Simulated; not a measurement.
# C₂H₂ClMg+: an energy map over bond length C1–C2 and bond length C2–Mg3

How does the energy of C2H2ClMg, SMILES C=[C+][Mg][Cl], charge +1 change over two coordinates at once? A grid of runs gives the map.

Computed with an electronic-structure code. Level: RKS PBE0-D4/def2-TZVP.

## Step 1: The system as given

SMILES `C=[C+][Mg][Cl]`, 6 atoms, charge 1, spin multiplicity 1.

Atoms are counted from 1 here; the program's logs count them from 0.

Bond lengths: C1–C2 1.285 Å, C1–H5 1.118 Å, C1–H6 1.118 Å, C2–Mg3 2.171 Å, Mg3–Cl4 2.179 Å. Angles: C2–C1–H5 122.1°, C2–C1–H6 122.1°, H5–C1–H6 115.8°, C1–C2–Mg3 179.9°, C2–Mg3–Cl4 179.8°.

Coordinates:

```xyz
6
C2H2ClMg
C    -0.6109    1.3114   -0.1703
C    -0.0713    0.1547   -0.0208
Mg    0.8383   -1.8004    0.2345
Cl    1.7484   -3.7630    0.4971
H    -1.1841    1.5842   -1.0900
H    -0.5364    2.1070    0.6109
```

This geometry comes from a loose relaxation at PBE in a small basis, which is not shown.

## Step 2: The minimum at this level

The input, input.yaml:

```yaml
crystal:
  periodic: [false, false, false]
  atoms:
    - { symbol: C, position_ang: [-0.610857, 1.311396, -0.170317] }
    - { symbol: C, position_ang: [-0.071251, 0.154711, -0.020774] }
    - { symbol: Mg, position_ang: [0.838345, -1.800418, 0.234472] }
    - { symbol: Cl, position_ang: [1.748378, -3.762958, 0.497066] }
    - { symbol: H, position_ang: [-1.184127, 1.584249, -1.089991] }
    - { symbol: H, position_ang: [-0.536387, 2.107, 0.610895] }
total_charge: 1
basis:
  gaussian: { orbitals: def2-TZVP }
hamiltonian:
  xc: pbe0
  dispersion: d4
output:
  forces: true
relax:
  f_tol: 0.003
  max_steps: 120
```

The run is started by

```sh
> dft run input.yaml --threads 1 --pin off --max-ram 2560MiB --backend cpu --events-out ev --progress --plain --runs-dir out
```

What it wrote:

```text
Warning: RAYON_NUM_THREADS=1 ignored (pool sized by the plan → 1); use --threads N
The last accepted step is kept in <dir> (removed where the run ends without a failure and the disk answers)
Engine: dft, aarch64-unknown-linux-gnu
Functional definition: PBE0
  parameter a = 0.25
  parameter kappa = 0.804
  parameter beta = 0.06672455060314922
  exchange = (1 - a)*pbe_x(kappa = kappa, mu = beta*pi^2/3) + a*exact_x
  correlation = pbe_c(beta = beta)
1004 factors; their error is unknown
mean field evaluation 1: about -20048.0372 eV, gradient 6.0e1 eV
mean field evaluation 2: about -20041.7993 eV, gradient 7.5e1 eV
mean field evaluation 4: about -20056.7080 eV, gradient 5.3e0 eV
mean field evaluation 8: about -20056.8412 eV, gradient 3.0e-1 eV
mean field evaluation 16: about -20056.8413 eV, gradient 7.0e-5 eV
mean field -20056.84134923 eV, -737.0753245689 hartree, gradient 7.0e-5 eV, S^2 0.000000; 0 other end points of the search recorded, 0 dependent functions left out
the calculation of the forces begins
reference -20056.84138135 eV, -737.0753257494 hartree; 21, 21 occupied and 122, 122 virtual orbitals, 1004 factors
relax step   1: F+E_penalty+E_count = -20056.90758639 eV  Δ(F+E_penalty+E_count) = +0.000e0 eV  max|allowed force component| = 1.223e0 eV/Å  Δτ_max = 0.0000 Å  (28 SCF iters, accepted)
these checks for a lower state are left out or cut short: starts, cluster_reference, orbital_swaps, neighbouring_geometries, increment
1004 factors; their error is unknown
mean field -20056.88346037 eV, -737.0768721246 hartree, gradient 6.9e-6 eV, S^2 0.000000; 0 other end points of the search recorded, 0 dependent functions left out
the calculation of the forces begins
reference -20056.88349244 eV, -737.0768733032 hartree; 21, 21 occupied and 122, 122 virtual orbitals, 1004 factors
relax step   2: F+E_penalty+E_count = -20056.95012611 eV  Δ(F+E_penalty+E_count) = -4.254e-2 eV  max|allowed force component| = 2.130e-1 eV/Å  Δτ_max = 0.0433 Å  (34 SCF iters, accepted)
these checks for a lower state are left out or cut short: starts, cluster_reference, orbital_swaps, neighbouring_geometries, increment
1004 factors; their error is unknown
mean field -20056.88487239 eV, -737.0769240157 hartree, gradient 6.9e-6 eV, S^2 0.000000; 0 other end points of the search recorded, 0 dependent functions left out
the calculation of the forces begins
reference -20056.88490446 eV, -737.0769251940 hartree; 21, 21 occupied and 122, 122 virtual orbitals, 1004 factors
relax step   3: F+E_penalty+E_count = -20056.95166694 eV  Δ(F+E_penalty+E_count) = -1.541e-3 eV  max|allowed force component| = 1.339e-1 eV/Å  Δτ_max = 0.0141 Å  (34 SCF iters, accepted)
these checks for a lower state are left out or cut short: starts, cluster_reference, orbital_swaps, neighbouring_geometries, increment
1004 factors; their error is unknown
mean field evaluation 32: about -20056.8256 eV, gradient 7.0e-4 eV
mean field -20056.88573593 eV, -737.0769557501 hartree, gradient 7.0e-6 eV, S^2 0.000000; 0 other end points of the search recorded, 0 dependent functions left out
the calculation of the forces begins
reference -20056.88576802 eV, -737.0769569292 hartree; 21, 21 occupied and 122, 122 virtual orbitals, 1004 factors
relax step   4: F+E_penalty+E_count = -20056.95250320 eV  Δ(F+E_penalty+E_count) = -8.363e-4 eV  max|allowed force component| = 5.149e-2 eV/Å  Δτ_max = 0.0082 Å  (33 SCF iters, accepted)
these checks for a lower state are left out or cut short: starts, cluster_reference, orbital_swaps, neighbouring_geometries, increment
1004 factors; their error is unknown
mean field -20056.88599000 eV, -737.0769650869 hartree, gradient 6.9e-6 eV, S^2 0.000000; 0 other end points of the search recorded, 0 dependent functions left out
the calculation of the forces begins
reference -20056.88602207 eV, -737.0769662653 hartree; 21, 21 occupied and 122, 122 virtual orbitals, 1004 factors
relax step   5: F+E_penalty+E_count = -20056.95278452 eV  Δ(F+E_penalty+E_count) = -2.813e-4 eV  max|allowed force component| = 7.360e-2 eV/Å  Δτ_max = 0.0095 Å  (34 SCF iters, accepted)
these checks for a lower state are left out or cut short: starts, cluster_reference, orbital_swaps, neighbouring_geometries, increment
1004 factors; their error is unknown
mean field -20056.88612042 eV, -737.0769698797 hartree, gradient 6.9e-6 eV, S^2 0.000000; 0 other end points of the search recorded, 0 dependent functions left out
the calculation of the forces begins
reference -20056.88615248 eV, -737.0769710581 hartree; 21, 21 occupied and 122, 122 virtual orbitals, 1004 factors
relax step   6: F+E_penalty+E_count = -20056.95291607 eV  Δ(F+E_penalty+E_count) = -1.315e-4 eV  max|allowed force component| = 1.064e-2 eV/Å  Δτ_max = 0.0032 Å  (35 SCF iters, accepted)
these checks for a lower state are left out or cut short: starts, cluster_reference, orbital_swaps, neighbouring_geometries, increment
1004 factors; their error is unknown
mean field -20056.88612981 eV, -737.0769702249 hartree, gradient 6.9e-6 eV, S^2 0.000000; 0 other end points of the search recorded, 0 dependent functions left out
the calculation of the forces begins
reference -20056.88616188 eV, -737.0769714033 hartree; 21, 21 occupied and 122, 122 virtual orbitals, 1004 factors
relax step   7: F+E_penalty+E_count = -20056.95292051 eV  Δ(F+E_penalty+E_count) = -4.446e-6 eV  max|allowed force component| = 6.223e-3 eV/Å  Δτ_max = 0.0009 Å  (35 SCF iters, accepted)
these checks for a lower state are left out or cut short: starts, cluster_reference, orbital_swaps, neighbouring_geometries, increment
1004 factors; their error is unknown
mean field evaluation 64: about -20056.8861 eV, gradient 6.9e-6 eV
mean field -20056.88614069 eV, -737.0769706248 hartree, gradient 6.9e-6 eV, S^2 0.000000; 0 other end points of the search recorded, 0 dependent functions left out
the calculation of the forces begins
reference -20056.88617276 eV, -737.0769718032 hartree; 21, 21 occupied and 122, 122 virtual orbitals, 1004 factors
relax step   8: F+E_penalty+E_count = -20056.95292300 eV  Δ(F+E_penalty+E_count) = -2.484e-6 eV  max|allowed force component| = 1.140e-4 eV/Å  Δτ_max = 0.0009 Å  (35 SCF iters, accepted)
1004 factors; their error is unknown
mean field -20056.88614069 eV, -737.0769706248 hartree, gradient 6.9e-6 eV, S^2 0.000000; 1 other end points of the search recorded, 0 dependent functions left out
the calculation of the forces begins
reference -20056.88617276 eV, -737.0769718032 hartree; 21, 21 occupied and 122, 122 virtual orbitals, 1004 factors
Total energy: -20056.95295507 eV, -737.0794260077 hartree
Atom 0 at    -0.606939     1.303074    -0.169403 Å, force    -0.000082     0.000083    -0.000114 eV/Å
Atom 1 at    -0.076238     0.162569    -0.020137 Å, force     0.000004    -0.000093     0.000107 eV/Å
Atom 2 at     0.834882    -1.796089     0.236432 Å, force     0.000007    -0.000052     0.000050 eV/Å
Atom 3 at     1.725563    -3.711655     0.488108 Å, force     0.000035    -0.000015    -0.000042 eV/Å
Atom 4 at    -1.166883     1.558801    -1.078467 Å, force     0.000012     0.000046    -0.000004 eV/Å
Atom 5 at    -0.526284     2.077279     0.604819 Å, force     0.000023     0.000030     0.000004 eV/Å
Dipole moment:    -0.953803     2.050971    -0.269259 e Å
```

It took 75 s on 1 thread of Arm Neoverse N1, shared host; peak memory 0.26 GiB.

The steps of the relaxation:

| step | energy from step 1 (eV) | largest force component (eV/Å) |
| --- | --- | --- |
| 1 | 0.0000 | 1.2228 |
| 2 | -0.0425 | 0.2130 |
| 3 | -0.0441 | 0.1339 |
| 4 | -0.0449 | 0.0515 |
| 5 | -0.0452 | 0.0736 |
| 6 | -0.0453 | 0.0106 |
| 7 | -0.0453 | 0.0062 |
| 8 | -0.0453 | 0.0001 |

Close pairs (by a distance rule), those that changed most:

| bond | before (Å) | after (Å) | change (Å) |
| --- | --- | --- | --- |
| Mg3–Cl4 | 2.179 | 2.127 | -0.052 |
| C1–H5 | 1.118 | 1.098 | -0.020 |
| C1–H6 | 1.118 | 1.098 | -0.020 |
| C1–C2 | 1.285 | 1.267 | -0.018 |
| C2–Mg3 | 2.171 | 2.175 | +0.004 |

## Step 3: The grid

- bond length C1–C2: 15 values from 1.039 to 1.900 Å
- bond length C2–Mg3: 15 values from 1.871 to 3.046 Å

Nothing else is relaxed (all other coordinates rigid). Energies count from the relaxed molecule at the same level.

Of the runs on the grid, 3 are shown in the steps below; the others differ only in the two coordinates.

## Step 4: Grid point bond length C1–C2 = 1.469 Å, bond length C2–Mg3 = 1.955 Å

The input, input.yaml:

```yaml
crystal:
  periodic: [false, false, false]
  atoms:
    - { symbol: C, position_ang: [-0.606939, 1.303074, -0.169403] }
    - { symbol: C, position_ang: [0.00849, -0.019516, 0.003693] }
    - { symbol: Mg, position_ang: [0.827305, -1.779744, 0.23427] }
    - { symbol: Cl, position_ang: [1.717986, -3.69531, 0.485946] }
    - { symbol: H, position_ang: [-1.166883, 1.558801, -1.078467] }
    - { symbol: H, position_ang: [-0.526284, 2.077279, 0.604819] }
total_charge: 1
basis:
  gaussian: { orbitals: def2-TZVP }
hamiltonian:
  xc: pbe0
  dispersion: d4
output:
  forces: true
```

The run is started by

```sh
> dft run input.yaml --threads 1 --pin off --max-ram 2560MiB --backend cpu --events-out ev --progress --plain --runs-dir out
```

What it wrote:

```text
Warning: RAYON_NUM_THREADS=1 ignored (pool sized by the plan → 1); use --threads N
[... 7 set-up lines as earlier in the session ...]
1004 factors; their error is unknown
mean field evaluation 1: about -20047.7499 eV, gradient 5.7e1 eV
mean field evaluation 2: about -20000.7492 eV, gradient 1.2e2 eV
mean field evaluation 4: about -20055.4100 eV, gradient 5.7e0 eV
mean field evaluation 8: about -20055.5530 eV, gradient 1.5e-1 eV
mean field evaluation 16: about -20055.6095 eV, gradient 4.2e-3 eV
mean field -20055.60948512 eV, -737.0300543979 hartree, gradient 4.3e-5 eV, S^2 0.000000; 0 other end points of the search recorded, 0 dependent functions left out
the calculation of the forces begins
reference -20055.60951681 eV, -737.0300555623 hartree; 21, 21 occupied and 122, 122 virtual orbitals, 1004 factors
Total energy: -20055.67799314 eV, -737.0325720212 hartree
Atom 0 at    -0.606939     1.303074    -0.169403 Å, force     3.248784    -6.982135     0.913567 eV/Å
Atom 1 at     0.008490    -0.019516     0.003693 Å, force    -4.553388     9.786262    -1.280955 eV/Å
Atom 2 at     0.827305    -1.779744     0.234270 Å, force     1.057066    -2.272471     0.297692 eV/Å
Atom 3 at     1.717986    -3.695310     0.485946 Å, force     0.023799    -0.051112     0.006682 eV/Å
Atom 4 at    -1.166883     1.558801    -1.078467 Å, force     0.103670    -0.246886     0.009979 eV/Å
Atom 5 at    -0.526284     2.077279     0.604819 Å, force     0.120069    -0.233657     0.053036 eV/Å
Dipole moment:    -0.971652     2.089337    -0.274283 e Å
```

It took 8.3 s on 1 thread of Arm Neoverse N1, shared host; peak memory 0.25 GiB.

Energy on the map's scale: 29 kcal/mol.

## Step 5: Point bond length C1–C2 = 1.285 Å, bond length C2–Mg3 = 2.206 Å

The input, input.yaml:

```yaml
crystal:
  periodic: [false, false, false]
  atoms:
    - { symbol: C, position_ang: [-0.606939, 1.303074, -0.169403] }
    - { symbol: C, position_ang: [-0.068596, 0.146145, -0.017988] }
    - { symbol: Mg, position_ang: [0.855346, -1.840076, 0.242192] }
    - { symbol: Cl, position_ang: [1.746027, -3.755642, 0.493868] }
    - { symbol: H, position_ang: [-1.166883, 1.558801, -1.078467] }
    - { symbol: H, position_ang: [-0.526284, 2.077279, 0.604819] }
total_charge: 1
basis:
  gaussian: { orbitals: def2-TZVP }
hamiltonian:
  xc: pbe0
  dispersion: d4
output:
  forces: true
```

The run is started by

```sh
> dft run input.yaml --threads 1 --pin off --max-ram 2560MiB --backend cpu --events-out ev --progress --plain --runs-dir out
```

What it wrote:

```text
Warning: RAYON_NUM_THREADS=1 ignored (pool sized by the plan → 1); use --threads N
[... 7 set-up lines as earlier in the session ...]
1004 factors; their error is unknown
mean field evaluation 1: about -20048.0119 eV, gradient 6.1e1 eV
mean field evaluation 2: about -20042.7275 eV, gradient 7.3e1 eV
mean field evaluation 4: about -20056.7368 eV, gradient 5.4e0 eV
mean field evaluation 8: about -20056.8715 eV, gradient 3.0e-1 eV
mean field evaluation 16: about -20056.8717 eV, gradient 8.4e-6 eV
mean field -20056.87167749 eV, -737.0764391117 hartree, gradient 8.6e-6 eV, S^2 0.000000; 0 other end points of the search recorded, 0 dependent functions left out
the calculation of the forces begins
reference -20056.87170965 eV, -737.0764402939 hartree; 21, 21 occupied and 122, 122 virtual orbitals, 1004 factors
Total energy: -20056.93800627 eV, -737.0788766495 hartree
Atom 0 at    -0.606939     1.303074    -0.169403 Å, force     0.502362    -1.079755     0.141175 eV/Å
Atom 1 at    -0.068596     0.146145    -0.017988 Å, force    -0.442721     0.951314    -0.124386 eV/Å
Atom 2 at     0.855346    -1.840076     0.242192 Å, force    -0.082798     0.177947    -0.023263 eV/Å
Atom 3 at     1.746027    -3.755642     0.493868 Å, force    -0.003396     0.007365    -0.001012 eV/Å
Atom 4 at    -1.166883     1.558801    -1.078467 Å, force     0.014004    -0.027842     0.005658 eV/Å
Atom 5 at    -0.526284     2.077279     0.604819 Å, force     0.012549    -0.029028     0.001828 eV/Å
Dipole moment:    -0.946142     2.034503    -0.267102 e Å
```

Wall time 7.7 s (1 thread of Arm Neoverse N1, shared host); peak memory 0.25 GiB.

Energy on the map's scale: 0.34 kcal/mol.

## Step 6: Grid point bond length C1–C2 = 1.777 Å, bond length C2–Mg3 = 2.962 Å

The input, input.yaml:

```yaml
crystal:
  periodic: [false, false, false]
  atoms:
    - { symbol: C, position_ang: [-0.606939, 1.303074, -0.169403] }
    - { symbol: C, position_ang: [0.137524, -0.296819, 0.039986] }
    - { symbol: Mg, position_ang: [1.378103, -2.963721, 0.38933] }
    - { symbol: Cl, position_ang: [2.268784, -4.879287, 0.641006] }
    - { symbol: H, position_ang: [-1.166883, 1.558801, -1.078467] }
    - { symbol: H, position_ang: [-0.526284, 2.077279, 0.604819] }
total_charge: 1
basis:
  gaussian: { orbitals: def2-TZVP }
hamiltonian:
  xc: pbe0
  dispersion: d4
output:
  forces: true
```

The run is started by

```sh
> dft run input.yaml --threads 1 --pin off --max-ram 2560MiB --backend cpu --events-out ev --progress --plain --runs-dir out
```

What it wrote:

```text
Warning: RAYON_NUM_THREADS=1 ignored (pool sized by the plan → 1); use --threads N
[... 7 set-up lines as earlier in the session ...]
1004 factors; their error is unknown
mean field evaluation 1: about -20036.6295 eV, gradient 7.6e1 eV
mean field evaluation 2: about -19925.7238 eV, gradient 1.8e2 eV
mean field evaluation 4: about -20050.8792 eV, gradient 2.1e1 eV
mean field evaluation 8: about -20052.1786 eV, gradient 1.3e-1 eV
mean field evaluation 16: about -20052.2329 eV, gradient 3.4e-3 eV
mean field -20052.23288852 eV, -736.9059667613 hartree, gradient 2.9e-5 eV, S^2 0.000000; 0 other end points of the search recorded, 0 dependent functions left out
the calculation of the forces begins
reference -20052.23292333 eV, -736.9059680407 hartree; 21, 21 occupied and 122, 122 virtual orbitals, 1004 factors
Total energy: -20052.31181450 eV, -736.9088672378 hartree
Atom 0 at    -0.606939     1.303074    -0.169403 Å, force     3.270411    -7.029034     0.919646 eV/Å
Atom 1 at     0.137524    -0.296819     0.039986 Å, force    -3.360680     7.222252    -0.945039 eV/Å
Atom 2 at     1.378103    -2.963721     0.389330 Å, force    -0.416296     0.894742    -0.117105 eV/Å
Atom 3 at     2.268784    -4.879287     0.641006 Å, force    -0.061019     0.131283    -0.017282 eV/Å
Atom 4 at    -1.166883     1.558801    -1.078467 Å, force     0.286467    -0.607436     0.086935 eV/Å
Atom 5 at    -0.526284     2.077279     0.604819 Å, force     0.281117    -0.611807     0.072846 eV/Å
Dipole moment:    -0.732696     1.575681    -0.206988 e Å
```

It took 7.1 s on 1 thread of Arm Neoverse N1, shared host; peak memory 0.24 GiB.

On the map this point reads 107 kcal/mol.

## Step 7: Energy over the grid

225 points were computed. Energies in kcal/mol, from the relaxed molecule at the same level:

```tsv
bond length C2–Mg3 (Å) ↓, bond length C1–C2 (Å) →	1.039	1.100	1.162	1.223	1.285	1.346	1.408	1.469	1.531	1.592	1.654	1.716	1.777	1.839	1.900
3.046	97	58	35	25	23	26	34	44	57	69	83	96	109	122	134
2.962	94	55	33	22	20	24	32	42	54	67	81	94	107	120	132
2.878	91	52	30	19	18	21	29	40	52	65	78	92	105	118	130
2.794	88	49	27	17	15	19	27	37	49	62	76	89	102	115	128
2.710	85	47	24	14	12	16	24	35	47	60	73	87	100	113	125
2.626	82	44	22	11	10	14	22	32	45	58	71	85	98	111	123
2.542	80	41	19	9	7	11	19	30	42	55	69	83	96	109	121
2.458	77	39	17	7	5	9	17	28	40	53	67	81	94	107	119
2.374	75	36	14	4	3	7	15	26	38	51	65	79	92	105	118
2.290	73	35	13	3	1	5	14	24	37	50	64	77	91	104	116
2.206	72	34	12	2	0	5	13	24	36	49	63	77	90	103	116
2.123	72	34	12	2	1	5	13	24	36	50	63	77	90	104	116
2.039	74	35	13	4	2	7	15	26	38	51	65	79	92	105	118
1.955	77	39	17	7	6	10	19	29	42	55	69	83	96	109	121
1.871	84	46	24	14	13	17	25	36	48	62	75	89	102	115	128
```

The largest force on an atom (eV/Å) at each point:

```tsv
bond length C2–Mg3 (Å) ↓, bond length C1–C2 (Å) →	1.039	1.100	1.162	1.223	1.285	1.346	1.408	1.469	1.531	1.592	1.654	1.716	1.777	1.839	1.900
3.046	36.4	22.6	12.5	5.4	1.1	3.8	6.0	7.3	8.0	8.3	8.3	8.2	8.1	7.8	7.4
2.962	36.4	22.6	12.5	5.4	1.2	3.9	6.0	7.3	8.0	8.3	8.3	8.2	8.0	7.7	7.4
2.878	36.4	22.5	12.5	5.4	1.2	3.9	6.1	7.3	8.0	8.3	8.3	8.2	8.0	7.7	7.4
2.794	36.3	22.5	12.4	5.4	1.3	4.0	6.1	7.4	8.1	8.4	8.4	8.2	8.0	7.7	7.4
2.710	36.2	22.4	12.4	5.3	1.3	4.0	6.2	7.4	8.1	8.4	8.4	8.2	8.1	7.8	7.4
2.626	36.1	22.3	12.2	5.2	1.2	4.1	6.2	7.5	8.1	8.4	8.4	8.3	8.1	7.8	7.5
2.542	36.0	22.2	12.1	5.1	1.2	4.1	6.2	7.5	8.2	8.4	8.5	8.4	8.2	7.9	7.6
2.458	35.9	22.0	12.0	5.0	1.1	4.2	6.3	7.5	8.2	8.5	8.6	8.5	8.3	8.0	7.7
2.374	35.6	21.8	11.8	4.8	1.1	4.3	6.3	7.6	8.3	8.6	8.8	8.7	8.5	8.2	7.8
2.290	35.3	21.5	11.4	4.4	1.1	4.3	6.4	7.7	8.5	8.9	9.1	9.0	8.8	8.5	8.1
2.206	34.8	21.0	10.9	3.9	1.2	4.4	6.7	8.1	9.0	9.4	9.5	9.4	9.2	8.9	8.5
2.123	34.1	20.3	10.3	3.5	1.7	5.1	7.3	8.8	9.6	10.0	10.1	10.1	9.8	9.5	9.1
2.039	33.8	20.1	10.3	3.5	2.6	6.0	8.2	9.7	10.5	10.9	11.0	10.9	10.7	10.4	10.0
1.955	33.7	20.1	10.2	3.4	3.9	7.2	9.5	10.9	11.7	12.1	12.2	12.1	11.8	11.5	11.1
1.871	33.6	20.0	10.2	4.2	5.6	8.9	11.1	12.5	13.3	13.7	13.8	13.7	13.4	13.1	12.7
```

## Step 8: Outcome

| quantity | value |
| --- | --- |
| lowest point | bond length C1–C2 = 1.285 Å, bond length C2–Mg3 = 2.206 Å, 0.34 kcal/mol |
| highest computed point | bond length C1–C2 = 1.900 Å, bond length C2–Mg3 = 3.046 Å, 134 kcal/mol above the lowest |
| largest force on an atom (eV/Å) | 1.1 at bond length C1–C2 = 1.285 Å, bond length C2–Mg3 = 2.374 Å to 36.4 at bond length C1–C2 = 1.039 Å, bond length C2–Mg3 = 3.046 Å; 1.2 at the lowest point |
| time for the whole task | 30 min on 1 thread, shared host |

What this shows: The lowest computed point is at bond length C1–C2 = 1.285 Å, bond length C2–Mg3 = 2.206 Å, 0.34 kcal/mol from the relaxed molecule at the same level. The grid shows no well of another kind. The highest computed point, bond length C1–C2 = 1.900 Å, bond length C2–Mg3 = 3.046 Å, lies 134 kcal/mol above the lowest. Round the minimum the two coordinates are nearly uncoupled.
